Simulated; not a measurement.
**ClF2H3HfOSi: molecular dynamics**

The plan is to follow the molecule's vibrations and see whether its bonds hold. The start is relaxed first. Runs: 250 steps of 0.25 fs under a Langevin thermostat at 300 K; 250 steps of 1 fs under a Langevin thermostat at 500 K.

Program: an electronic-structure code. Level of theory: RKS PBE/def2-SVP. These are calculated values, not measurements.

## 1. The structure to begin with

Angles (14 of 21 angles, heavy atoms first): Hf1–O2–Si3 125.0°, O2–Hf1–Si3 24.4°, O2–Hf1–F7 109.4°, O2–Hf1–Cl8 109.5°, O2–Hf1–F9 109.5°, Si3–Hf1–F7 132.5°, Si3–Hf1–Cl8 102.5°, Si3–Hf1–F9 91.0°, F7–Hf1–Cl8 109.5°, F7–Hf1–F9 109.5°, Cl8–Hf1–F9 109.5°, Hf1–Si3–O2 30.6°, Hf1–Si3–H4 81.0°, Hf1–Si3–H5 131.9°.

Coordinates:

```xyz
9

Hf    0.0000    0.0000    0.0000
O     0.0000    0.0000    2.0700
Si   -1.3147   -0.4067    3.0336
H    -2.2390   -1.2403    2.2704
H    -0.8506   -1.1432    4.2057
H    -1.9987    0.8095    3.4633
F     1.8671    0.0000   -0.6593
Cl   -1.1869    2.0563   -0.8392
F    -0.9326   -1.6157   -0.6593
```

## 2. Preparing the start

File input.yaml:

```yaml
crystal:
  periodic: [false, false, false]
  atoms:
    - { symbol: Hf, position_ang: [0.0, 0.0, 0.0] }
    - { symbol: O, position_ang: [0.0, 0.0, 2.07] }
    - { symbol: Si, position_ang: [-1.3147, -0.4067, 3.0336] }
    - { symbol: H, position_ang: [-2.239, -1.2403, 2.2704] }
    - { symbol: H, position_ang: [-0.8506, -1.1432, 4.2057] }
    - { symbol: H, position_ang: [-1.9987, 0.8095, 3.4633] }
    - { symbol: F, position_ang: [1.8671, 0.0, -0.6593] }
    - { symbol: Cl, position_ang: [-1.1869, 2.0563, -0.8392] }
    - { symbol: F, position_ang: [-0.9326, -1.6157, -0.6593] }
basis:
  gaussian: { orbitals: def2-SVP }
hamiltonian:
  xc: pbe
relax:
  f_tol: 0.02
  max_steps: 40
output:
  orbitals: {}
```

The run is started by

```sh
> dft run input.yaml --threads 4 --pin off --max-ram 5120MiB --backend cpu --events-out ev --progress --plain --runs-dir out
```

Output (excerpt; [...] marks lines left out):

```text
Warning: RAYON_NUM_THREADS=4 ignored (pool sized by the plan → 4); use --threads N
[...]
Functional definition: PBE
[...]
1318 factors; their error is unknown
[...]
mean field -29217.39680257 eV, -1073.7195282317 hartree, gradient 5.0e-5 eV, S^2 0.000000; 0 other end points of the search recorded, 0 dependent functions left out
[...]
reference -29217.39687485 eV, -1073.7195308880 hartree; 36, 36 occupied and 89, 89 virtual orbitals, 1318 factors
relax step   1: F+E_penalty+E_count = -29217.39680257 eV  Δ(F+E_penalty+E_count) = +0.000e0 eV  max|allowed force component| = 2.897e0 eV/Å  Δτ_max = 0.0000 Å  (30 SCF iters, accepted)
[...]
relax step   4: F+E_penalty+E_count = -29217.96470189 eV  Δ(F+E_penalty+E_count) = -2.647e-2 eV  max|allowed force component| = 1.969e-1 eV/Å  Δτ_max = 0.1006 Å  (31 SCF iters, accepted)
[...]
relax step   7: F+E_penalty+E_count = -29218.05070819 eV  Δ(F+E_penalty+E_count) = -1.599e-2 eV  max|allowed force component| = 9.916e-2 eV/Å  Δτ_max = 0.1411 Å  (34 SCF iters, accepted)
[...]
relax step  10: F+E_penalty+E_count = -29218.05888243 eV  Δ(F+E_penalty+E_count) = -2.083e-3 eV  max|allowed force component| = 9.634e-2 eV/Å  Δτ_max = 0.1000 Å  (36 SCF iters, accepted)
[...]
relax step  11: F+E_penalty+E_count = -29218.05899890 eV  Δ(F+E_penalty+E_count) = -1.165e-4 eV  max|allowed force component| = 7.757e-2 eV/Å  Δτ_max = 0.0298 Å  (30 SCF iters, accepted)
[...]
relax step  12: F+E_penalty+E_count = -29218.06003524 eV  Δ(F+E_penalty+E_count) = -1.036e-3 eV  max|allowed force component| = 4.195e-3 eV/Å  Δτ_max = 0.0188 Å  (31 SCF iters, accepted)
1318 factors; their error is unknown
mean field -29218.06003524 eV, -1073.7439015828 hartree, gradient 7.7e-6 eV, S^2 0.000000; 1 other end points of the search recorded, 0 dependent functions left out
[...]
reference -29218.06010813 eV, -1073.7439042613 hartree; 36, 36 occupied and 89, 89 virtual orbitals, 1318 factors
Total energy: -29218.06010813 eV, -1073.7439042613 hartree
Atom 0 at    -0.059966     0.017819    -0.183852 Å, force    -0.000913    -0.000982    -0.003073 eV/Å
Atom 1 at    -0.773848    -0.207420     1.597678 Å, force    -0.000974    -0.000121     0.004195 eV/Å
Atom 2 at    -1.411224    -0.436182     3.145030 Å, force    -0.003140    -0.001866    -0.003523 eV/Å
Atom 3 at    -2.627666    -1.312273     3.048909 Å, force     0.002041     0.001070     0.002537 eV/Å
Atom 4 at    -0.374189    -1.093980     4.010121 Å, force    -0.000092     0.002558    -0.003000 eV/Å
Atom 5 at    -1.786475     0.899137     3.721020 Å, force     0.001460    -0.001012    -0.000943 eV/Å
Atom 6 at     1.852236     0.089229    -0.070028 Å, force     0.000507     0.000530     0.001470 eV/Å
Atom 7 at    -0.910532     2.006946    -1.148067 Å, force     0.000850     0.000739     0.002218 eV/Å
Atom 8 at    -0.563736    -1.503375    -1.235611 Å, force     0.000262    -0.000916     0.000119 eV/Å
Dipole moment:    -0.135077    -0.086909     0.392557 e Å
```

Run time: 28 s. Hardware: 4 threads of Arm Neoverse V2, shared host; peak memory 0.2 GiB.

Relaxation path:

```
step  energy from step 1 (eV)  largest force component (eV/Å)
   1                   0.0000                          2.8970
   2                  -0.4537                          1.1578
   3                  -0.5414                          0.2456
   4                  -0.5679                          0.1969
   5                  -0.5989                          0.3213
   6                  -0.6379                          0.2484
   7                  -0.6539                          0.0992
  8x                  -0.6523                          0.2865
   9                  -0.6600                          0.0259
  10                  -0.6621                          0.0963
  11                  -0.6622                          0.0776
  12                  -0.6632                          0.0042
```

Step 1 is the start. 1 step was tried and not accepted (8; marked x where the table lists them).

After: Bond lengths: Hf1–O2 1.932 Å, O2–Si3 1.689 Å, Si3–H4 1.502 Å, Si3–H5 1.502 Å, Si3–H6 1.502 Å, Hf1–F7 1.917 Å, Hf1–Cl8 2.369 Å, Hf1–F9 1.917 Å. Angles: Hf1–O2–Si3 178.8°, O2–Hf1–F7 108.5°, O2–Hf1–Cl8 109.9°, O2–Hf1–F9 108.4°, F7–Hf1–Cl8 110.6°, F7–Hf1–F9 108.9°, Cl8–Hf1–F9 110.4°, O2–Si3–H4 109.0°, O2–Si3–H5 109.0°, O2–Si3–H6 109.0°, H4–Si3–H5 109.9°, H4–Si3–H6 109.9°, H5–Si3–H6 109.9°.

Pairs that crossed the distance rule for bonds on the way: moved apart Hf1–Si3.

## 3. Run 1

250 steps of 0.25 fs under a Langevin thermostat at 300 K, from the relaxed start.

File input.yaml:

```yaml
crystal:
  periodic: [false, false, false]
  atoms:
    - { symbol: Hf, position_ang: [-0.059966, 0.017819, -0.183852] }
    - { symbol: O, position_ang: [-0.773848, -0.20742, 1.597678] }
    - { symbol: Si, position_ang: [-1.411224, -0.436182, 3.14503] }
    - { symbol: H, position_ang: [-2.627666, -1.312273, 3.048909] }
    - { symbol: H, position_ang: [-0.374189, -1.09398, 4.010121] }
    - { symbol: H, position_ang: [-1.786475, 0.899137, 3.72102] }
    - { symbol: F, position_ang: [1.852236, 0.089229, -0.070028] }
    - { symbol: Cl, position_ang: [-0.910532, 2.006946, -1.148067] }
    - { symbol: F, position_ang: [-0.563736, -1.503375, -1.235611] }
basis:
  gaussian: { orbitals: def2-SVP }
hamiltonian:
  xc: pbe
md:
  timestep: 0.25
  n_steps: 250
  ensemble: nvt_langevin
  temperature: 300.0
  initial_velocities: maxwell_boltzmann
  seed: 177101
  friction: 0.02
```

The run is started by

```sh
> dft run input.yaml --threads 4 --pin off --max-ram 5120MiB --backend cpu --events-out ev --progress --plain --runs-dir out
```

Output (excerpt; [...] marks lines left out):

```text
Warning: RAYON_NUM_THREADS=4 ignored (pool sized by the plan → 4); use --threads N
[...]
[... 1 set-up line as earlier in the session ...]
[...]
1318 factors; their error is unknown
[...]
mean field -29218.05999183 eV, -1073.7438999873 hartree, gradient 1.9e-5 eV, S^2 0.000000; 0 other end points of the search recorded, 0 dependent functions left out
[...]
reference -29218.06006455 eV, -1073.7439026598 hartree; 36, 36 occupied and 89, 89 virtual orbitals, 1318 factors
md step     0: t =     0.00 fs  T =   266.7 K  F+E_penalty+E_count = -29218.05999183 eV  E_kin = 0.310224 eV  (29 SCF iters)
[...]
md step    30: t =     7.50 fs  T =   316.1 K  F+E_penalty+E_count = -29217.97523237 eV  E_kin = 0.367675 eV  (32 SCF iters)
[...]
md step    60: t =    15.00 fs  T =   243.7 K  F+E_penalty+E_count = -29217.92949557 eV  E_kin = 0.283506 eV  (32 SCF iters)
[...]
md step    90: t =    22.50 fs  T =   183.3 K  F+E_penalty+E_count = -29217.90867913 eV  E_kin = 0.213285 eV  (31 SCF iters)
[...]
md step   120: t =    30.00 fs  T =   219.6 K  F+E_penalty+E_count = -29217.86344982 eV  E_kin = 0.255525 eV  (32 SCF iters)
md step   121: t =    30.25 fs  T =   212.4 K  F+E_penalty+E_count = -29217.86298747 eV  E_kin = 0.247047 eV  (32 SCF iters)
md step   122: t =    30.50 fs  T =   213.4 K  F+E_penalty+E_count = -29217.86215434 eV  E_kin = 0.248246 eV  (32 SCF iters)
```

## 4. The log goes on: dynamics from the start

The log, continued (excerpt; [...] marks lines left out):

```text
md step   123: t =    30.75 fs  T =   204.5 K  F+E_penalty+E_count = -29217.86076938 eV  E_kin = 0.237869 eV  (32 SCF iters)
[...]
md step   155: t =    38.75 fs  T =   244.6 K  F+E_penalty+E_count = -29217.83328359 eV  E_kin = 0.284589 eV  (31 SCF iters)
[...]
md step   187: t =    46.75 fs  T =   322.9 K  F+E_penalty+E_count = -29217.86444093 eV  E_kin = 0.375678 eV  (32 SCF iters)
[...]
md step   219: t =    54.75 fs  T =   489.5 K  F+E_penalty+E_count = -29217.92370086 eV  E_kin = 0.569490 eV  (32 SCF iters)
[...]
md step   249: t =    62.25 fs  T =   254.6 K  F+E_penalty+E_count = -29217.68462030 eV  E_kin = 0.296165 eV  (33 SCF iters)
[...]
md step   250: t =    62.50 fs  T =   254.9 K  F+E_penalty+E_count = -29217.67898893 eV  E_kin = 0.296543 eV  (31 SCF iters)
Total energy: -29217.67906139 eV, -1073.7299010517 hartree
Atom 0 at    -0.033132     0.042647    -0.138699 Å, force    -4.134068    -1.020958     1.000141 eV/Å
Atom 1 at    -0.691893    -0.159932     1.748924 Å, force     0.252298     0.018799    -0.879820 eV/Å
Atom 2 at    -1.327596    -0.515098     3.286246 Å, force    -0.319115    -0.366503     0.271770 eV/Å
Atom 3 at    -2.542071    -1.438700     3.262159 Å, force     0.144881     0.343107    -0.405975 eV/Å
Atom 4 at    -0.424550    -1.307897     4.212226 Å, force     0.316221     0.261561    -0.375689 eV/Å
Atom 5 at    -1.719537     0.743823     4.021492 Å, force     0.098557     0.016690    -0.249140 eV/Å
Atom 6 at     1.782288     0.040302     0.109012 Å, force     2.681756    -0.001396     0.034319 eV/Å
Atom 7 at    -0.922474     2.034835    -1.118310 Å, force     0.258956    -0.246666     0.126681 eV/Å
Atom 8 at    -0.761859    -1.530087    -1.077185 Å, force     0.700515     0.995366     0.477714 eV/Å
Dipole moment:     0.135569    -0.000864     0.121967 e Å
```

Run time: 7.5 min. Hardware: 4 threads of Arm Neoverse V2, shared host; peak memory 0.18 GiB.

## 5. Frames and traces

One step in 13; energies are changes from step 0:

```
time (fs)  T (K)  potential energy change (meV/atom)
      0.0    267                                 0.0
      3.2    284                                 2.9
      6.5    302                                 7.6
      9.8    244                                13.9
     13.0    157                                15.5
     16.2    272                                14.8
     19.5    251                                16.8
     22.8    182                                17.0
     26.0    131                                20.4
     29.2    210                                21.7
     32.5    222                                23.3
     35.8    234                                25.4
     39.0    237                                25.3
     42.2    228                                27.7
     45.5    268                                24.9
     48.8    405                                16.9
     52.0    469                                12.0
     55.2    469                                16.6
     58.5    336                                29.0
     61.8    252                                40.3
     62.5    255                                42.3
```

time (fs), T (K) and a bar:
```
      0.0        267 ##########
      2.8        279 ###########
      5.5        304 #############
      8.2        279 ###########
     10.8        196 ###
     13.5        187 ###
     16.2        272 ##########
     19.0        236 #######
     21.8        174 #
     24.5        158 
     27.2        168 #
     30.0        220 #####
     32.5        222 ######
     35.2        228 ######
     38.0        237 #######
     40.8        235 #######
     43.5        212 #####
     46.2        299 ############
     49.0        389 ####################
     51.8        475 ############################
     54.2        500 ##############################
     57.0        403 #####################
     59.8        300 ############
     62.5        255 ########
```

## 6. Positions and forces

Extended XYZ, with forces in eV/Å:

```xyz
9
time_fs=7.8 T=295 dE=0.0896
Hf   -0.065    0.028   -0.185   -1.224   -0.883   -0.499
O    -0.704   -0.205    1.613    0.114   -0.139   -0.315
Si   -1.373   -0.449    3.129    0.452    0.460    0.313
H    -2.662   -1.156    2.949   -0.297   -0.237    0.123
H    -0.383   -1.222    3.990   -0.328    0.138   -0.145
H    -1.579    0.955    3.644   -0.101   -0.221    0.259
F     1.803    0.106   -0.065    1.286    0.058    0.015
Cl   -0.922    1.994   -1.141   -0.121    0.328   -0.113
F    -0.608   -1.510   -1.248    0.219    0.497    0.361
9
time_fs=15.5 T=264 dE=0.1302
Hf   -0.072    0.037   -0.183   -1.246   -1.174   -0.928
O    -0.649   -0.208    1.614   -0.072   -0.065    0.053
Si   -1.338   -0.453    3.115   -0.402    0.281    0.180
H    -2.697   -1.065    2.908    0.019   -0.017    0.124
H    -0.459   -1.381    3.892    0.024    0.037    0.179
H    -1.478    0.935    3.699    0.016   -0.279    0.228
F     1.784    0.131   -0.035    1.622    0.075   -0.021
Cl   -0.930    1.981   -1.141   -0.244    0.603   -0.209
F    -0.645   -1.504   -1.236    0.282    0.539    0.394
9
time_fs=23.5 T=183 dE=0.1619
Hf   -0.081    0.042   -0.179    0.595   -0.596   -0.827
O    -0.591   -0.209    1.627   -0.138    0.206    0.151
Si   -1.303   -0.455    3.093   -0.886   -1.054    1.146
H    -2.672   -1.066    2.931   -0.015    0.082   -0.196
H    -0.541   -1.522    3.856    0.122    0.404   -0.023
H    -1.525    0.812    3.840    0.273    0.260    0.113
F     1.817    0.162   -0.007    0.262   -0.020   -0.207
Cl   -0.932    1.982   -1.135   -0.315    0.668   -0.227
F    -0.666   -1.477   -1.207    0.102    0.050    0.071
9
time_fs=31.2 T=214 dE=0.2028
Hf   -0.090    0.040   -0.172    2.365    0.419   -0.397
O    -0.563   -0.201    1.645   -0.288    0.210    0.252
Si   -1.287   -0.471    3.106   -1.121   -0.187    1.295
H    -2.697   -0.989    2.914    0.191   -0.073   -0.164
H    -0.498   -1.483    3.867    0.157   -0.065    0.053
H    -1.500    0.766    3.958    0.353   -0.016   -0.285
F     1.872    0.166    0.025   -1.303   -0.136   -0.402
Cl   -0.940    1.994   -1.147   -0.214    0.351   -0.081
F    -0.665   -1.461   -1.182   -0.139   -0.504   -0.271
9
time_fs=39.0 T=237 dE=0.2280
Hf   -0.090    0.032   -0.164    2.767    1.462    0.544
O    -0.560   -0.196    1.670   -0.624    0.081    0.491
Si   -1.312   -0.495    3.161    0.173    0.143   -0.175
H    -2.702   -0.991    2.845    0.134   -0.085    0.207
H    -0.411   -1.451    3.873   -0.167   -0.254    0.096
H    -1.376    0.752    3.998   -0.069    0.051   -0.124
F     1.902    0.150    0.042   -1.799   -0.179   -0.480
Cl   -0.949    2.011   -1.166   -0.030   -0.087    0.119
F    -0.680   -1.448   -1.145   -0.385   -1.133   -0.677
9
time_fs=47.0 T=331 dE=0.1897
Hf   -0.071    0.030   -0.156    1.608    1.460    1.300
O    -0.584   -0.180    1.700   -0.487   -0.021    0.101
Si   -1.333   -0.509    3.216    1.086    0.460   -0.815
H    -2.642   -1.113    2.865   -0.355   -0.067    0.255
H    -0.409   -1.438    3.946   -0.153   -0.174    0.078
H    -1.356    0.788    3.986   -0.305   -0.140   -0.053
F     1.889    0.121    0.048   -1.181   -0.145   -0.429
Cl   -0.941    2.024   -1.168    0.111   -0.314    0.211
F    -0.711   -1.450   -1.113   -0.324   -1.057   -0.648
9
time_fs=54.8 T=490 dE=0.1363
Hf   -0.048    0.034   -0.147   -1.782    0.095    1.292
O    -0.638   -0.166    1.737    0.102    0.133   -0.870
Si   -1.330   -0.503    3.250    0.149    0.064   -0.134
H    -2.590   -1.290    3.036   -0.142    0.146   -0.006
H    -0.432   -1.378    4.074    0.171    0.027   -0.055
H    -1.558    0.786    4.016   -0.058   -0.184   -0.216
F     1.818    0.076    0.074    1.088   -0.035   -0.200
Cl   -0.932    2.028   -1.145    0.219   -0.321    0.186
F    -0.747   -1.487   -1.094    0.253    0.075    0.002
9
time_fs=62.5 T=255 dE=0.3810
Hf   -0.033    0.043   -0.139   -4.134   -1.021    1.000
O    -0.692   -0.160    1.749    0.252    0.019   -0.880
Si   -1.328   -0.515    3.286   -0.319   -0.366    0.272
H    -2.542   -1.439    3.262    0.145    0.343   -0.406
H    -0.425   -1.308    4.212    0.316    0.262   -0.376
H    -1.720    0.744    4.021    0.099    0.017   -0.249
F     1.782    0.040    0.109    2.682   -0.001    0.034
Cl   -0.922    2.035   -1.118    0.259   -0.247    0.127
F    -0.762   -1.530   -1.077    0.701    0.995    0.478
```

Reading of run 1. Against a set 300 K the second half averages 314 K with a spread of 98 K. No bond forms or breaks.

## 7. Run 2

250 steps of 1 fs under a Langevin thermostat at 500 K, starting from the last frame of an earlier run, with new velocities.

File input.yaml:

```yaml
crystal:
  periodic: [false, false, false]
  atoms:
    - { symbol: Hf, position_ang: [-0.033132, 0.042647, -0.138699] }
    - { symbol: O, position_ang: [-0.691893, -0.159932, 1.748924] }
    - { symbol: Si, position_ang: [-1.327596, -0.515098, 3.286246] }
    - { symbol: H, position_ang: [-2.542071, -1.4387, 3.262159] }
    - { symbol: H, position_ang: [-0.42455, -1.307897, 4.212226] }
    - { symbol: H, position_ang: [-1.719537, 0.743823, 4.021492] }
    - { symbol: F, position_ang: [1.782288, 0.040302, 0.109012] }
    - { symbol: Cl, position_ang: [-0.922474, 2.034835, -1.11831] }
    - { symbol: F, position_ang: [-0.761859, -1.530087, -1.077185] }
basis:
  gaussian: { orbitals: def2-SVP }
hamiltonian:
  xc: pbe
md:
  timestep: 1.0
  n_steps: 250
  ensemble: nvt_langevin
  temperature: 500.0
  initial_velocities: maxwell_boltzmann
  seed: 304491
  friction: 0.01
```

The run is started by

```sh
> dft run input.yaml --threads 4 --pin off --max-ram 5120MiB --backend cpu --events-out ev --progress --plain --runs-dir out
```

Output (excerpt; [...] marks lines left out):

```text
Warning: RAYON_NUM_THREADS=4 ignored (pool sized by the plan → 4); use --threads N
[...]
[... 1 set-up line as earlier in the session ...]
[...]
1318 factors; their error is unknown
[...]
mean field -29217.67896040 eV, -1073.7298973406 hartree, gradient 6.9e-5 eV, S^2 0.000000; 0 other end points of the search recorded, 0 dependent functions left out
[...]
reference -29217.67903276 eV, -1073.7298999998 hartree; 36, 36 occupied and 89, 89 virtual orbitals, 1318 factors
md step     0: t =     0.00 fs  T =   444.4 K  F+E_penalty+E_count = -29217.67896040 eV  E_kin = 0.517040 eV  (30 SCF iters)
[...]
md step    30: t =    30.00 fs  T =   422.1 K  F+E_penalty+E_count = -29217.31650270 eV  E_kin = 0.491077 eV  (32 SCF iters)
[...]
md step    60: t =    60.00 fs  T =   477.3 K  F+E_penalty+E_count = -29217.71711074 eV  E_kin = 0.555229 eV  (32 SCF iters)
[...]
md step    90: t =    90.00 fs  T =   595.8 K  F+E_penalty+E_count = -29217.80559785 eV  E_kin = 0.693097 eV  (32 SCF iters)
[...]
md step   120: t =   120.00 fs  T =   775.1 K  F+E_penalty+E_count = -29217.71949230 eV  E_kin = 0.901668 eV  (32 SCF iters)
md step   121: t =   121.00 fs  T =   730.8 K  F+E_penalty+E_count = -29217.63811640 eV  E_kin = 0.850175 eV  (32 SCF iters)
md step   122: t =   122.00 fs  T =   685.6 K  F+E_penalty+E_count = -29217.56390942 eV  E_kin = 0.797638 eV  (31 SCF iters)
```

## 8. More of the same log: dynamics from the last frame of an earlier run

The log, continued (excerpt; [...] marks lines left out):

```text
md step   123: t =   123.00 fs  T =   614.3 K  F+E_penalty+E_count = -29217.52137613 eV  E_kin = 0.714696 eV  (31 SCF iters)
[...]
md step   155: t =   155.00 fs  T =   349.2 K  F+E_penalty+E_count = -29217.33089373 eV  E_kin = 0.406216 eV  (31 SCF iters)
[...]
md step   187: t =   187.00 fs  T =   713.0 K  F+E_penalty+E_count = -29217.47849373 eV  E_kin = 0.829452 eV  (31 SCF iters)
[...]
md step   219: t =   219.00 fs  T =   823.8 K  F+E_penalty+E_count = -29217.63756216 eV  E_kin = 0.958367 eV  (30 SCF iters)
[...]
md step   249: t =   249.00 fs  T =   609.7 K  F+E_penalty+E_count = -29217.59746315 eV  E_kin = 0.709296 eV  (31 SCF iters)
[...]
md step   250: t =   250.00 fs  T =   636.0 K  F+E_penalty+E_count = -29217.66319762 eV  E_kin = 0.739927 eV  (31 SCF iters)
Total energy: -29217.66326955 eV, -1073.7293207127 hartree
Atom 0 at     0.024488     0.191130     0.072192 Å, force    -0.925994     1.185354     0.958926 eV/Å
Atom 1 at    -1.334014     0.201305     1.467509 Å, force    -0.571170    -0.567252     0.475736 eV/Å
Atom 2 at    -2.214393     0.432032     2.948116 Å, force     2.221787     0.589658     0.522034 eV/Å
Atom 3 at    -3.502376    -0.267753     3.242209 Å, force    -0.109001    -0.171630    -0.534900 eV/Å
Atom 4 at    -1.237407     0.026229     4.168191 Å, force    -0.853575     0.295693    -1.151248 eV/Å
Atom 5 at    -2.341382     1.946486     2.940489 Å, force    -0.305116    -0.331586     0.195256 eV/Å
Atom 6 at     1.633849    -0.085803     1.068253 Å, force     0.317844     0.064468    -0.114830 eV/Å
Atom 7 at    -0.372808     2.317067    -0.988120 Å, force     0.326228    -0.412813     0.138480 eV/Å
Atom 8 at    -0.277909    -1.213551    -1.155212 Å, force    -0.101004    -0.651890    -0.489455 eV/Å
Dipole moment:    -0.191330    -0.128459     0.235428 e Å
```

Wall time 7.4 min (4 threads of Arm Neoverse V2, shared host); peak memory 0.21 GiB.

(Part 1 of 2 ends here.)
